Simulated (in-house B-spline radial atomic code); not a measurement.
# Sn¹⁹⁺: excited configurations

Wanted: excitation energies of Sn¹⁹⁺ as differences of total energies (ΔSCF).

The numbers are computed with in-house B-spline radial atomic code version 1 (non-relativistic Hartree-Fock, average of configuration, point nucleus, basis-set limit), except any that are marked as measured or tabulated.

## 1. The system

```
element       : tin (Z = 50)
charge        : +19
electrons     : 31
configuration : [Ar] 3d10 4s2 4p1
Hamiltonian   : non-relativistic
nucleus       : point
```

Outer shells as boxes (Hund's rule):

[Ar] 3d10 4s2 4p1
```
[Ar] core
3d [↑↓][↑↓][↑↓][↑↓][↑↓]
4s [↑↓]
4p [↑ ][  ][  ]
```

The boxes draw the filling by Hund's rule, which heavy ions in jj coupling don't follow; these runs average over all states of the configuration.

Settings of the run:

```ini
Z = 50
electrons = 31.0
configuration = [Ar] 3d10 4s2 4p1
hamiltonian = nr
method = hf
spin_polarised = False
```

The reference is known from an earlier run: -5875.303984 hartree in all. Up to eight levels, counted from the top:

| orbital | occupation | energy (eV) | <r> (bohr) |
| --- | --- | --- | --- |
| 1s | 2 | -28864.3 | 0.03042 |
| 2s | 2 | -4792.97 | 0.1311 |
| 2p | 6 | -4509.01 | 0.1120 |
| 3s | 2 | -1354.98 | 0.3462 |
| 3p | 6 | -1235.49 | 0.3377 |
| 3d | 10 | -1020.27 | 0.3077 |
| 4s | 2 | -563.40 | 0.7460 |
| 4p | 1 | -524.96 | 0.7583 |

## 2. Run with [Ne] 3s2 3p5 3d10 4s2 6s1 6g1

Settings of the run:

```ini
Z = 50
electrons = 31.0
configuration = [Ne] 3s2 3p5 3d10 4s2 6s1 6g1
hamiltonian = nr
method = hf
spin_polarised = False
```

Results of the run (chosen fields of its result record, rounded):

```text
{
  "status": "converged",
  "iterations": 9,
  "energy [hartree]": {"total": -5823.29026573, "kinetic": 5823.29026583, "nuclear": -13167.2880585, "coulomb": 1656.12010885, "exact_exchange": -135.412581927},
  "orbitals [hartree, bohr; first row names the columns]": [
    ["name", "occ", "eps", "<r>"],
    ["1s", 2.0, -1064.3436, 0.030414],
    ["2s", 2.0, -179.29229, 0.13092],
    ["2p", 6.0, -168.89857, 0.11201],
    ["3s", 2.0, -52.09314, 0.34366],
    ["3p", 5.0, -47.903733, 0.33441],
    ["3d", 10.0, -40.06074, 0.30348],
    ["4s", 2.0, -22.051671, 0.72717],
    ["6s", 1.0, -7.7446806, 1.9569],
    ["6g", 1.0, -5.7591641, 2.1008]
  ],
  "sum_r [bohr^k]": {"-1": 263.3458, "1": 11.9009, "2": 12.55486},
  "energy_minus_base [hartree]": 52.0137186
}
```

It took 0.1 s on 1 thread, shared host.

energy_minus_base is the energy less that of the reference run.

## 3. Energies above the reference

| net move | configuration | energy above the reference (eV) | largest <r> (bohr) |
| --- | --- | --- | --- |
| 3p, 4p → 6g, 6s | [Ne] 3s2 3p5 3d10 4s2 6s1 6g1 | 1415.37 | 2.10 |

**Reading.** The promotion costs 1415.37 eV. Koopmans' estimate of the ionisation threshold is 524.96 eV; 1 configuration exceeds it by over 2 % and could autoionise. These are averages over configurations, without correlation, not spectroscopic levels.
